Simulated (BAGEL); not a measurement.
**ZnH2S (SMILES [SH][ZnH]) at HF/def2-SVPD (density fitting with qzvpp-jkfit)**

What is the electronic atomisation energy of ZnH2S at HF/def2-SVPD (density fitting with qzvpp-jkfit)? 

Program for the calculation: BAGEL 1.2.2.

23 further runs of the same task are left out: 5 that didn't finish, 18 set aside as unsound or not needed.

### 1 Starting point

ZnH2S has 4 atoms, charge 0, and is taken as a singlet. SMILES: `[SH][ZnH]`. Geometry: relaxed at PBE0-D4/def2-TZVP.

Bond lengths: S1–Zn2 2.172 Å, S1–H3 1.345 Å, Zn2–H4 1.532 Å. Angles: S1–Zn2–H4 179.1°, Zn2–S1–H3 92.7°.

### 2 The energy at HF/def2-SVPD (density fitting with qzvpp-jkfit)

input.json reads:

```json
{ "bagel": [

{
  "title": "molecule",
  "basis": "def2-svpd.json",
  "df_basis": "qzvpp-jkfit",
  "angstrom": "true",
  "geometry": [
    { "atom": "S", "xyz": [   -0.078900,   -1.468800,    0.308900 ] },
    { "atom": "Zn", "xyz": [   -0.340600,    0.563600,   -0.412000 ] },
    { "atom": "H", "xyz": [    1.019100,   -1.144800,    1.014800 ] },
    { "atom": "H", "xyz": [   -0.544000,    1.989700,   -0.932000 ] }
  ]
},
{ "title": "hf" },
{ "title": "print", "file": "orbitals.molden", "orbitals": "true" }

]}
```

The basis set def2-SVPD is read from a file made from the Basis Set Exchange's data (not shown).

Started as:

```
$ BAGEL_NUM_THREADS=1 BAGEL input.json > input.out
```

Output:

```text
* using 1 threads per process

  ===============================================================
  ===============================================================

  *** Geometry ***

  { "atom" : "S", "xyz" : [     -0.149099,     -2.775630,      0.583736 ] },
  { "atom" : "Zn", "xyz" : [     -0.643641,      1.065050,     -0.778567 ] },
  { "atom" : "H", "xyz" : [      1.925820,     -2.163358,      1.917694 ] },
  { "atom" : "H", "xyz" : [     -1.028011,      3.759988,     -1.761225 ] },

  Number of auxiliary basis functions:      428

  Since a DF basis is specified, we compute 2- and 3-index integrals:
    o Being stored without compression. Storage requirement is 0.020 GB

  Number of basis functions:       77
  Number of electrons      :       48

    * METHOD: MOLECULE                             0.19

  *** RHF ***

  === Nuclear Repulsion ===
   142.0954233972

      * DIIS with orbital gradients will be used.

  === RHF iteration (def2-svpd.json) ===
      0      -2176.09840285          0.00956224           0.05
      1      -2176.14951663          0.00447099           0.05
      2      -2176.15844274          0.00124687           0.05
      3      -2176.15932107          0.00060333           0.05
      4      -2176.15949548          0.00009983           0.05
      5      -2176.15950346          0.00002545           0.05
      6      -2176.15950397          0.00000789           0.05
      7      -2176.15950401          0.00000174           0.05
      8      -2176.15950401          0.00000064           0.05
      9      -2176.15950401          0.00000028           0.05
     10      -2176.15950401          0.00000013           0.05
     11      -2176.15950401          0.00000004           0.05
     12      -2176.15950401          0.00000001           0.05
    * SCF iteration converged.

    * Permanent dipole moment:
           (   -0.168089,    -0.529012,     0.017582) a.u.

    * METHOD: HF                                   0.85

    * METHOD: PRINT                                0.01

  ===============================================================
```

It took 2.1 s on 1 thread of Intel Xeon Platinum 8488C (Sapphire Rapids), shared host; peak memory 0.092 GiB.

### 3 The H atom, same level

calc.json reads:

```json
{ "bagel": [

{
  "title": "molecule",
  "basis": "def2-svpd.json",
  "df_basis": "qzvpp-jkfit",
  "angstrom": true,
  "geometry": [
    { "atom": "H", "xyz": [       0.000000,       0.000000,       0.000000 ] }
  ]
},

{ "title": "uhf", "nopen": 1 },

{ "title": "print", "file": "orbitals.molden", "orbitals": true }

]}
```

The basis set def2-SVPD is read from a file made from the Basis Set Exchange's data (not shown).

Run the same way, it converges to -0.49928 Eh (log not shown).

### 4 The S atom

input.json reads:

```json
{ "bagel": [

{
  "title": "molecule",
  "basis": "def2-svpd.json",
  "df_basis": "qzvpp-jkfit",
  "angstrom": true,
  "geometry": [
    { "atom": "S", "xyz": [    0.000000,    0.000000,    0.000000 ] }
  ]
},
{
  "title": "uhf",
  "nopen": 2
},
{
  "title": "print",
  "file": "orbitals.molden",
  "orbitals": true
}

]}
```

The basis set def2-SVPD is read from a file made from the Basis Set Exchange's data (not shown).

Run the same way, it converges to -397.37145 Eh (log not shown).

### 5 The Zn atom at the same level

input.json reads:

```json
{ "bagel" : [

{
  "title" : "molecule",
  "basis" : "def2-svpd.json",
  "df_basis" : "qzvpp-jkfit",
  "angstrom" : true,
  "geometry" : [
    { "atom" : "Zn", "xyz" : [    0.000000,    0.000000,    0.000000 ] }
  ]
},
{ "title" : "hf" },
{ "title" : "print", "file" : "orbitals.molden", "orbitals" : true }

]}
```

The basis set def2-SVPD is read from a file made from the Basis Set Exchange's data (not shown).

Started as:

```
$ BAGEL_NUM_THREADS=1 BAGEL input.json > input.out
```

Output:

```text
* using 1 threads per process

  ===============================================================
  ===============================================================

  *** Geometry ***

  { "atom" : "Zn", "xyz" : [      0.000000,      0.000000,      0.000000 ] },

  Number of auxiliary basis functions:      264

  Since a DF basis is specified, we compute 2- and 3-index integrals:
    o Being stored without compression. Storage requirement is 0.002 GB

  Number of basis functions:       34
  Number of electrons      :       30

    * METHOD: MOLECULE                             0.05

  *** RHF ***

  === Nuclear Repulsion ===
     0.0000000000

      * DIIS with orbital gradients will be used.

  === RHF iteration (def2-svpd.json) ===
      0      -1777.56130287          0.00117488           0.01
      1      -1777.56144706          0.00096155           0.01
      2      -1777.56152186          0.00006791           0.01
      3      -1777.56152533          0.00000063           0.01
      4      -1777.56152533          0.00000001           0.01
    * SCF iteration converged.

    * Permanent dipole moment:
           (   -0.000000,     0.000000,     0.000000) a.u.

    * METHOD: HF                                   0.12

    * METHOD: PRINT                                0.00

  ===============================================================
```

Wall time 1.4 s (1 thread of Intel Xeon Platinum 8488C (Sapphire Rapids), shared host); peak memory 0.08 GiB.

### 6 What came out

At HF/def2-SVPD (density fitting with qzvpp-jkfit):

| quantity | value |
| --- | --- |
| molecule: total energy | -2176.15950 Eh |
| molecule: dipole moment | 1.41 D |
| molecule: HOMO energy | -10.01 eV |
| molecule: LUMO energy | 1.38 eV |
| molecule: HOMO–LUMO gap | 11.39 eV |
| H atom: total energy | -0.49928 Eh |
| H atom: dipole moment | 0.00 D |
| H atom: ⟨S²⟩ | 0.750 |
| S atom: total energy | -397.37145 Eh |
| S atom: dipole moment | 0.00 D |
| S atom: ⟨S²⟩ | 2.009 |
| Zn atom: total energy | -1777.56153 Eh |
| Zn atom: dipole moment | 0.00 D |
| Zn atom: HOMO energy | -7.82 eV |
| Zn atom: LUMO energy | 1.40 eV |
| Zn atom: HOMO–LUMO gap | 9.22 eV |
| electronic atomisation energy | 6.204 eV |

What this shows: Taking the molecule apart into free atoms costs 6.20 eV (143 kcal/mol), before zero-point energy and without spin-orbit coupling. Hartree–Fock lacks the correlation of the bonding pairs, which as a rule makes this value much too low; in minimal bases other errors can mask that.
